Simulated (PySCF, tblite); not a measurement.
# CH3BF2: Lewis adducts, part 3 of 4

tblite 0.8.0 and PySCF 2.14.0. Atoms count from 0. Earlier steps stand in the parts before.

## 22. Relaxing the molecule at PBE0-D3(BJ)/ma-def2-SVP

This step treats CH3BClF2−, `C[B-](F)(F)Cl`.

Job settings and geometry (Å):

```
{"job": {"xc": "PBE0", "basis": "ma-def2-SVP", "d3": "d3bj", "grid": 1, "kind": "geom"}, "charge": -1, "multiplicity": 1}
C     -0.700882    -0.132744    -0.014530
B      0.859106     0.197877    -0.342919
F      1.745568    -0.691948     0.265055
F      1.235736     1.489001     0.028914
H     -0.882350    -0.058517     1.058048
H     -0.967408    -1.139744    -0.331021
H     -1.367262     0.565824    -0.517609
Cl     1.133465     0.058736    -2.238059
```

Log:

```text
step   0  E = -724.14253785  max force = 0.014002
step   1  E = -724.14400893  max force = 0.002596
step   2  E = -724.14405792  max force = 0.000469
step   3  E = -724.14405651  max force = 0.000319
optimisation converged
```

It took 10 s on 1 thread of Arm Neoverse V2, shared host.

Step by step:

```
step  energy from step 0 (eV)  largest force component (eV/Å)
   0                   0.0000                          0.7200
   1                  -0.0400                          0.1335
   2                  -0.0414                          0.0241
   3                  -0.0413                          0.0164
```

Close pairs (by a distance rule), those that changed most:

```
  bond  before (Å)  after (Å)  change (Å)
B1–Cl7       1.920      1.986      +0.066
 C0–B1       1.628      1.609      -0.019
 C0–H4       1.090      1.106      +0.015
 C0–H6       1.089      1.102      +0.014
 C0–H5       1.089      1.102      +0.013
 B1–F2       1.395      1.403      +0.008
 B1–F3       1.395      1.402      +0.007
```

The end geometry stands in the next job.

```
                         at the end point                value
  point group (found at 0.08 Å tolerance)                   Cs
rotational constants (GHz, main isotopes)  4.614, 2.824, 2.722
```

## 23. Single point (CH3BClF2−): wB97X-D3(BJ)/ma-def2-SVP

Geometry: PBE0-D3(BJ)/ma-def2-SVP.

Job settings and geometry (Å):

```
{"job": {"kind": "sp", "xc": "wB97X", "basis": "ma-def2-SVP", "d3": "d3bj", "grid": 2}, "charge": -1, "multiplicity": 1}
C     -0.703480    -0.078492    -0.026723
B      0.861650     0.151181    -0.320899
F      1.685074    -0.817477     0.273058
F      1.305532     1.429669     0.046661
H     -0.898343     0.010416     1.058103
H     -1.029710    -1.079594    -0.352294
H     -1.323846     0.668807    -0.547779
Cl     1.159168     0.004166    -2.278806
```

Log:

```text
coarse grid: 7832 points
cycle   1  E = -724.4498402545  dE =  1.424e-01  |g| = 6.865e-01  |ddm| = 2.631e+00
cycle   2  E = -724.4778925751  dE = -2.805e-02  |g| = 6.864e-01  |ddm| = 1.003e+00
cycle   3  E = -724.5483633125  dE = -7.047e-02  |g| = 5.573e-02  |ddm| = 4.073e-01
cycle   4  E = -724.5491270569  dE = -7.637e-04  |g| = 2.005e-02  |ddm| = 9.720e-02
cycle   5  E = -724.5492540740  dE = -1.270e-04  |g| = 2.951e-03  |ddm| = 4.366e-02
cycle   6  E = -724.5492578180  dE = -3.744e-06  |g| = 9.604e-04  |ddm| = 1.286e-02
final grid: 73488 points
cycle   7  E = -724.6285059971  dE = -2.545e-05  |g| = 7.362e-03  |ddm| = 2.104e-02
cycle   8  E = -724.6285070269  dE = -1.030e-06  |g| = 7.314e-03  |ddm| = 8.837e-03
cycle   9  E = -724.6285148860  dE = -7.859e-06  |g| = 4.034e-04  |ddm| = 3.926e-03
cycle  10  E = -724.6285149322  dE = -4.611e-08  |g| = 1.570e-04  |ddm| = 8.878e-04
cycle  11  E = -724.6285149407  dE = -8.554e-09  |g| = 2.901e-05  |ddm| = 4.481e-04
converged SCF energy = -724.6285149407
```

Wall time 2.2 s (1 thread of Arm Neoverse V2, shared host); peak memory 0.53 GiB.

## 24. Single point (Cl−): wB97X-D3(BJ)/ma-def2-SVP

Geometry: atom.

Job settings and geometry (Å):

```
{"job": {"kind": "sp", "xc": "wB97X", "basis": "ma-def2-SVP", "d3": "d3bj", "grid": 2}, "charge": -1, "multiplicity": 1}
Cl     0.000000     0.000000     0.000000
```

Log:

```text
coarse grid: 1624 points
cycle   1  E = -460.0423822620  dE = -2.515e-01  |g| = 3.727e-01  |ddm| = 4.606e-01
cycle   2  E = -460.0777190933  dE = -3.534e-02  |g| = 2.681e-01  |ddm| = 8.255e-01
cycle   3  E = -460.0942681171  dE = -1.655e-02  |g| = 1.850e-02  |ddm| = 2.863e-01
cycle   4  E = -460.0943625740  dE = -9.446e-05  |g| = 4.314e-03  |ddm| = 3.690e-02
cycle   5  E = -460.0943680522  dE = -5.478e-06  |g| = 5.694e-05  |ddm| = 1.123e-02
final grid: 11752 points
cycle   6  E = -460.1394419842  dE = -2.378e-06  |g| = 1.823e-03  |ddm| = 6.078e-03
cycle   7  E = -460.1394425332  dE = -5.490e-07  |g| = 1.164e-03  |ddm| = 3.366e-03
cycle   8  E = -460.1394428465  dE = -3.132e-07  |g| = 3.533e-05  |ddm| = 1.280e-03
cycle   9  E = -460.1394428469  dE = -4.246e-10  |g| = 1.571e-06  |ddm| = 9.749e-05
converged SCF energy = -460.1394428469
```

Run time: 0.09 s. Hardware: 1 thread of Arm Neoverse V2, shared host.

## 25. Single point (CH₃BClF₂−): wB97X-D3(BJ)/ma-def2-SVP in dichloromethane

Geometry: PBE0-D3(BJ)/ma-def2-SVP.

Job settings and geometry (Å):

```
{"job": {"kind": "sp", "xc": "wB97X", "basis": "ma-def2-SVP", "d3": "d3bj", "grid": 2, "solvent": "dichloromethane"}, "charge": -1, "multiplicity": 1}
C     -0.703480    -0.078492    -0.026723
B      0.861650     0.151181    -0.320899
F      1.685074    -0.817477     0.273058
F      1.305532     1.429669     0.046661
H     -0.898343     0.010416     1.058103
H     -1.029710    -1.079594    -0.352294
H     -1.323846     0.668807    -0.547779
Cl     1.159168     0.004166    -2.278806
```

Log:

```text
final grid: 73488 points
cycle   1  E = -724.7083439479  dE = -8.803e-04  |g| = 1.445e-02  |ddm| = 2.315e-01
cycle   2  E = -724.7084288334  dE = -8.489e-05  |g| = 6.292e-03  |ddm| = 5.974e-02
cycle   3  E = -724.7084424680  dE = -1.363e-05  |g| = 2.459e-03  |ddm| = 1.555e-02
cycle   4  E = -724.7084452976  dE = -2.830e-06  |g| = 1.025e-03  |ddm| = 1.075e-02
cycle   5  E = -724.7084455604  dE = -2.628e-07  |g| = 1.910e-04  |ddm| = 2.133e-03
cycle   6  E = -724.7084455767  dE = -1.629e-08  |g| = 7.036e-05  |ddm| = 5.537e-04
cycle   7  E = -724.7084455790  dE = -2.286e-09  |g| = 1.539e-05  |ddm| = 2.470e-04
converged SCF energy = -724.7084455790
```

It took 2.3 s on 1 thread of Arm Neoverse V2, shared host; peak memory 0.56 GiB.

## 26. Single point (Cl−): wB97X-D3(BJ)/ma-def2-SVP in dichloromethane

Geometry: atom.

Job settings and geometry (Å):

```
{"job": {"kind": "sp", "xc": "wB97X", "basis": "ma-def2-SVP", "d3": "d3bj", "grid": 2, "solvent": "dichloromethane"}, "charge": -1, "multiplicity": 1}
Cl     0.000000     0.000000     0.000000
```

Log:

```text
final grid: 11752 points
cycle   1  E = -460.2430192304  dE = -5.508e-04  |g| = 1.432e-02  |ddm| = 8.619e-02
cycle   2  E = -460.2430611059  dE = -4.188e-05  |g| = 6.022e-03  |ddm| = 2.909e-02
cycle   3  E = -460.2430712920  dE = -1.019e-05  |g| = 1.320e-03  |ddm| = 8.024e-03
cycle   4  E = -460.2430717529  dE = -4.609e-07  |g| = 3.364e-05  |ddm| = 2.840e-03
cycle   5  E = -460.2430717533  dE = -3.712e-10  |g| = 4.347e-06  |ddm| = 8.484e-05
converged SCF energy = -460.2430717533
```

Wall time 0.08 s (1 thread of Arm Neoverse V2, shared host).

## 27. Relaxing the molecule with GFN2-xTB

This step treats C₄H₁₂BF₂N, `C[B-](F)(F)[N+](C)(C)C`.

Job settings and geometry (Å):

```
{"job": {"kind": "relax", "xc": "GFN2-xTB", "basis": "xTB"}, "charge": 0, "multiplicity": 1}
C     -0.667200    -0.156800     0.003800
B      0.828100     0.167700    -0.072000
F      1.781700    -0.796700    -0.055400
F      1.292100     1.419400    -0.095000
H     -1.078300     0.160300     1.002400
H     -0.916000    -1.218600    -0.136000
H     -1.228100     0.444400    -0.755000
N      1.011400     0.252000    -1.661300
C      1.237700     1.623800    -1.976400
C     -0.244700    -0.252300    -2.212900
C      2.118800    -0.594000    -2.008000
H      1.353200     1.811300    -3.066600
H      0.368500     2.243400    -1.614400
H      2.140000     1.988600    -1.468800
H     -0.257300    -0.221900    -3.332800
H     -0.417400    -1.283900    -1.869700
H     -1.078600     0.368800    -1.863000
H      2.336000    -0.626200    -3.098900
H      1.942300    -1.618600    -1.662800
H      3.040600    -0.225000    -1.481700
```

Log:

```text
step      E/eV     max force
  0    -767.17077   10.270
  1    -770.12969    4.681
  2    -771.52397    2.100
  3    -772.21172    1.446
  4    -772.53634    1.717
  5    -772.72890    1.422
  6    -772.85699    0.931
  7    -772.95535    0.733
  8    -773.01855    0.493
  9    -773.04595    0.501
 10    -773.06899    0.536
 11    -773.09863    0.476
 12    -773.12800    0.435
 13    -773.14865    0.373
 14    -773.16196    0.257
 15    -773.17150    0.223
 16    -773.17745    0.200
 17    -773.18251    0.159
 18    -773.18621    0.132
 19    -773.18900    0.122
 20    -773.19142    0.124
 21    -773.19359    0.122
 22    -773.19567    0.095
 23    -773.19760    0.109
 24    -773.19912    0.104
 25    -773.20025    0.105
 26    -773.20127    0.107
 27    -773.20246    0.090
 28    -773.20378    0.101
 29    -773.20494    0.078
 30    -773.20577    0.068
 31    -773.20645    0.066
 32    -773.20722    0.063
 33    -773.20818    0.073
 34    -773.20926    0.085
 35    -773.21034    0.085
 36    -773.21144    0.084
 37    -773.21272    0.100
 38    -773.21427    0.104
 39    -773.21603    0.118
 40    -773.21808    0.129
 41    -773.22093    0.151
 42    -773.22558    0.174
 43    -773.23271    0.212
 44    -773.24079    0.181
 45    -773.24637    0.176
 46    -773.24387    0.264
 47    -773.25115    0.112
 48    -773.25273    0.099
 49    -773.25814    0.108
 50    -773.26125    0.154
 51    -773.26692    0.216
 52    -773.27257    0.227
 53    -773.27061    0.492
 54    -773.28295    0.223
 55    -773.28907    0.207
 56    -773.30762    0.351
 57    -773.31508    0.218
 58    -773.32165    0.197
 59    -773.33164    0.156
 60    -773.33412    0.131
 61    -773.33714    0.108
 62    -773.34096    0.102
 63    -773.34299    0.099
 64    -773.34519    0.105
 65    -773.34739    0.110
 66    -773.35009    0.108
 67    -773.35273    0.110
 68    -773.35475    0.088
 69    -773.35591    0.069
 70    -773.35664    0.057
 71    -773.35735    0.050
 72    -773.35812    0.055
 73    -773.35884    0.045
 74    -773.35938    0.044
 75    -773.35976    0.038
 76    -773.36013    0.035
 77    -773.36061    0.049
 78    -773.36129    0.063
 79    -773.36217    0.072
 80    -773.36307    0.066
 81    -773.36376    0.045
 82    -773.36415    0.034
 83    -773.36435    0.026
 84    -773.36449    0.022
 85    -773.36457    0.016
 86    -773.36461    0.016
 87    -773.36465    0.015
 88    -773.36469    0.014
 89    -773.36475    0.016
 90    -773.36483    0.015
 91    -773.36492    0.018
 92    -773.36499    0.019
 93    -773.36506    0.019
 94    -773.36515    0.021
 95    -773.36524    0.020
 96    -773.36532    0.015
 97    -773.36538    0.015
 98    -773.36541    0.013
 99    -773.36544    0.011
100    -773.36547    0.012
101    -773.36549    0.011
102    -773.36553    0.015
103    -773.36557    0.013
104    -773.36560    0.013
105    -773.36562    0.009
```

Step by step: (not every step is listed)

```
step  energy from step 0 (eV)  largest force (eV/Å)
   0                   0.0000               10.2697
   1                  -2.9589                4.6808
   2                  -4.3532                2.1002
   3                  -5.0410                1.4464
   4                  -5.3656                1.7169
   5                  -5.5581                1.4219
   6                  -5.6862                0.9307
   7                  -5.7846                0.7331
   8                  -5.8478                0.4929
  17                  -6.0117                0.1591
  26                  -6.0305                0.1071
  35                  -6.0396                0.0850
  44                  -6.0700                0.1814
  53                  -6.0998                0.4919
  62                  -6.1702                0.1015
  71                  -6.1866                0.0497
  80                  -6.1923                0.0656
  89                  -6.1940                0.0158
  98                  -6.1946                0.0130
 100                  -6.1947                0.0124
 101                  -6.1947                0.0108
 102                  -6.1948                0.0153
 103                  -6.1948                0.0128
 104                  -6.1948                0.0130
 105                  -6.1949                0.0093
```

Distances of close pairs at the start and the end, largest changes first:

```
   bond  before (Å)  after (Å)  change (Å)
  B1–N7       1.602      1.727      +0.125
  C0–B1       1.532      1.612      +0.080
  B1–F3       1.335      1.379      +0.044
 C8–H12       1.127      1.087      -0.040
  C0–H4       1.126      1.088      -0.038
C10–H19       1.124      1.087      -0.036
  N7–C8       1.426      1.461      +0.036
  C0–H6       1.119      1.087      -0.032
```

The final coordinates are the input of the step that follows.

## 28. Vibrational analysis with GFN2-xTB

Job settings and geometry (Å):

```
{"job": {"kind": "ir", "xc": "GFN2-xTB", "basis": "xTB"}, "charge": 0, "multiplicity": 1}
C     -0.722254     0.364030     0.383463
B      0.732386    -0.137978    -0.096478
F      0.932076    -1.498774     0.002475
F      1.794029     0.536469     0.468287
H     -0.808440     0.179872     1.451789
H     -1.535034    -0.176124    -0.094316
H     -0.878004     1.429290     0.235878
N      0.981395     0.141712    -1.782294
C      0.926121     1.573092    -2.070497
C     -0.022065    -0.578593    -2.562386
C      2.313557    -0.368012    -2.116887
H      1.183020     1.767132    -3.114850
H     -0.074051     1.950409    -1.872028
H      1.629143     2.091501    -1.421802
H      0.195312    -0.508204    -3.630797
H     -0.022275    -1.623834    -2.260386
H     -1.007091    -0.160645    -2.370990
H      2.528755    -0.216567    -3.177061
H      2.360584    -1.428790    -1.882530
H      3.055543     0.149527    -1.513397
```

Log:

```text
mode    cm-1     km/mol
  1      53.5      0.52
  2     126.3      0.69
  3     199.6      0.17
  4     222.7      1.58
  5     233.1      0.02
  6     254.5      1.53
  7     264.1      0.28
  8     276.6      2.29
  9     295.4      1.51
 10     307.5      0.23
 11     346.2      0.44
 12     410.1     10.53
 13     453.2      1.43
 14     454.0      7.38
 15     477.5     43.11
 16     539.4    134.41
 17     734.5    103.12
 18     841.7      9.55
 19     880.5    161.13
 20     912.1     75.25
 21    1028.0      0.04
 22    1034.7      5.02
 23    1039.7      2.27
 24    1065.4    277.03
 25    1084.9     73.94
 26    1094.4     42.33
 27    1108.0    178.49
 28    1235.5      4.11
 29    1256.7      1.99
 30    1267.4      1.03
 31    1393.6     24.29
 32    1408.3      1.32
 33    1408.8      3.50
 34    1433.4      4.44
 35    1457.5      0.12
 36    1473.8      1.06
 37    1474.9     15.49
 38    1475.7      2.12
 39    1476.8      7.71
 40    1496.9     35.73
 41    1501.4      5.92
 42    1522.3      1.01
 43    2969.1     10.54
 44    2971.3      5.89
 45    2975.1    113.25
 46    3033.3     35.92
 47    3038.2     51.98
 48    3041.3      0.20
 49    3043.0      0.17
 50    3047.2     16.21
 51    3049.0      7.01
 52    3050.5     12.83
 53    3051.0     17.51
 54    3053.9     21.61
ZPE 438.689  H(298)-E 468.451  G(298)-E 349.699 kJ/mol  S 398.30 J/(mol K)
```

The strongest bands and the atoms that carry them (share of the mass-weighted mode):

```
cm⁻¹  km/mol                                atoms
 539   134.4                     N7 30 %, B1 19 %
 734   103.1   C0 25 %, F3 22 %, F2 22 %, B1 17 %
 880   161.1  C10 17 %, H4 13 %, C8 12 %, C9 12 %
 912    75.2            H4 26 %, B1 16 %, C0 13 %
1065   277.0                              B1 58 %
1085    73.9                    B1 31 %, H17 14 %
1108   178.5                              B1 43 %
2975   113.2         H14 42 %, H17 38 %, H11 14 %
```

## 29. Geometry optimisation at PBE0-D3(BJ)/ma-def2-SVP

This step treats C4H12BF2N, `C[B-](F)(F)[N+](C)(C)C`.

The job, as its differences from that of step 28:

```diff
@@ -1,2 +1,2 @@
-{"job": {"kind": "ir", "xc": "GFN2-xTB", "basis": "xTB"}, "charge": 0, "multiplicity": 1}
+{"job": {"xc": "PBE0", "basis": "ma-def2-SVP", "d3": "d3bj", "grid": 1, "kind": "geom"}, "charge": 0, "multiplicity": 1}
 C     -0.722254     0.364030     0.383463
```

Log:

```text
step   0  E = -438.29992707  max force = 0.014292
step   1  E = -438.30168598  max force = 0.002409
step   2  E = -438.30171807  max force = 0.000218
step   3  E = -438.30171846  max force = 0.000173
optimisation converged
```

Wall time 61 s (1 thread of Arm Neoverse V2, shared host); peak memory 0.93 GiB.

The steps of the relaxation:

```
step  energy from step 0 (eV)  largest force component (eV/Å)
   0                   0.0000                          0.7349
   1                  -0.0479                          0.1239
   2                  -0.0487                          0.0112
   3                  -0.0487                          0.0089
```

Close pairs (by a distance rule), those that changed most:

```
  bond  before (Å)  after (Å)  change (Å)
 B1–N7       1.727      1.702      -0.025
 B1–F3       1.379      1.398      +0.019
 B1–F2       1.379      1.397      +0.018
 C0–H5       1.087      1.101      +0.015
 C0–H6       1.087      1.101      +0.014
 C0–H4       1.088      1.102      +0.014
 C0–B1       1.612      1.599      -0.013
N7–C10       1.465      1.477      +0.012
```

The end geometry stands in the next job.

```
                         at the end point                value
  point group (found at 0.08 Å tolerance)                   Cs
rotational constants (GHz, main isotopes)  2.393, 1.714, 1.690
                        dipole moment (D)                 5.57
```

## 30. Single point (C₄H₁₂BF₂N): wB97X-D3(BJ)/ma-def2-SVP

Geometry: PBE0-D3(BJ)/ma-def2-SVP.

Job settings and geometry (Å):

```
{"job": {"kind": "sp", "xc": "wB97X", "basis": "ma-def2-SVP", "d3": "d3bj", "grid": 2}, "charge": 0, "multiplicity": 1}
C     -0.739559     0.416320     0.338734
B      0.704205    -0.105182    -0.108033
F      0.870257    -1.484561     0.040380
F      1.762194     0.593425     0.480101
H     -0.822718     0.225808     1.420845
H     -1.574745    -0.119520    -0.138614
H     -0.891801     1.497758     0.198408
N      0.992203     0.125672    -1.769796
C      0.943586     1.561547    -2.088086
C     -0.009387    -0.607549    -2.559911
C      2.338828    -0.401164    -2.068992
H      1.201804     1.725743    -3.146331
H     -0.065660     1.944772    -1.896976
H      1.653951     2.092500    -1.443324
H      0.218847    -0.523606    -3.634353
H      0.000552    -1.661571    -2.257475
H     -1.004940    -0.190911    -2.366912
H      2.567258    -0.261370    -3.137187
H      2.369210    -1.466405    -1.813197
H      3.073810     0.130240    -1.453759
```

Log:

```text
coarse grid: 16104 points
cycle   1  E = -438.7652925822  dE =  8.841e-01  |g| = 7.433e-01  |ddm| = 4.636e+00
cycle   2  E = -438.7831664431  dE = -1.787e-02  |g| = 7.796e-01  |ddm| = 2.086e+00
cycle   3  E = -438.8787741959  dE = -9.561e-02  |g| = 4.871e-02  |ddm| = 7.881e-01
cycle   4  E = -438.8793530393  dE = -5.788e-04  |g| = 2.346e-02  |ddm| = 1.295e-01
cycle   5  E = -438.8794913605  dE = -1.383e-04  |g| = 4.244e-03  |ddm| = 4.256e-02
cycle   6  E = -438.8794959042  dE = -4.544e-06  |g| = 1.230e-03  |ddm| = 1.065e-02
final grid: 154704 points
cycle   7  E = -438.9292472264  dE = -4.521e-05  |g| = 8.774e-03  |ddm| = 9.235e-02
cycle   8  E = -438.9292486867  dE = -1.460e-06  |g| = 8.723e-03  |ddm| = 1.877e-02
cycle   9  E = -438.9292598857  dE = -1.120e-05  |g| = 4.755e-04  |ddm| = 6.117e-03
cycle  10  E = -438.9292599463  dE = -6.062e-08  |g| = 2.353e-04  |ddm| = 1.602e-03
cycle  11  E = -438.9292599618  dE = -1.550e-08  |g| = 5.097e-05  |ddm| = 7.760e-04
cycle  12  E = -438.9292599625  dE = -6.316e-10  |g| = 1.808e-05  |ddm| = 1.389e-04
converged SCF energy = -438.9292599625
```

It took 14 s on 1 thread of Arm Neoverse V2, shared host; peak memory 0.99 GiB.

## 31. Single point (C₃H₉N): wB97X-D3(BJ)/ma-def2-SVP

Geometry: PBE0-D3(BJ)/ma-def2-SVP.

Job settings and geometry (Å):

```
{"job": {"kind": "sp", "xc": "wB97X", "basis": "ma-def2-SVP", "d3": "d3bj", "grid": 2}, "charge": 0, "multiplicity": 1}
N      0.126336    -0.100040     0.493987
C      0.216732     1.332759     0.384366
C     -1.225130    -0.579912     0.365270
C      1.040306    -0.779995    -0.386766
H     -0.078021     1.712323    -0.622029
H     -0.437515     1.812416     1.128521
H      1.248157     1.664407     0.579610
H     -1.664788    -0.380668    -0.640086
H     -1.260041    -1.666731     0.536949
H     -1.872003    -0.099577     1.115426
H      0.819623    -0.602555    -1.465460
H      1.001050    -1.865909    -0.210340
H      2.071508    -0.445176    -0.195867
```

Log:

```text
coarse grid: 9904 points
cycle   1  E = -174.4153212638  dE =  3.294e-01  |g| = 2.060e-01  |ddm| = 3.387e+00
cycle   2  E = -174.4260560793  dE = -1.073e-02  |g| = 1.001e-01  |ddm| = 4.221e-01
cycle   3  E = -174.4278078200  dE = -1.752e-03  |g| = 4.417e-02  |ddm| = 2.621e-01
cycle   4  E = -174.4282356472  dE = -4.278e-04  |g| = 7.678e-03  |ddm| = 4.913e-02
cycle   5  E = -174.4282542641  dE = -1.862e-05  |g| = 1.827e-03  |ddm| = 1.708e-02
cycle   6  E = -174.4282559170  dE = -1.653e-06  |g| = 6.203e-04  |ddm| = 5.961e-03
final grid: 92968 points
cycle   7  E = -174.4431948440  dE = -1.161e-05  |g| = 1.700e-03  |ddm| = 2.214e-02
cycle   8  E = -174.4431953516  dE = -5.076e-07  |g| = 1.055e-03  |ddm| = 5.655e-03
cycle   9  E = -174.4431956233  dE = -2.718e-07  |g| = 8.997e-05  |ddm| = 1.234e-03
cycle  10  E = -174.4431956270  dE = -3.642e-09  |g| = 2.665e-05  |ddm| = 7.461e-04
converged SCF energy = -174.4431956270
```

Wall time 2.5 s (1 thread of Arm Neoverse V2, shared host); peak memory 0.63 GiB.

(Continued in part 4 of 4.)
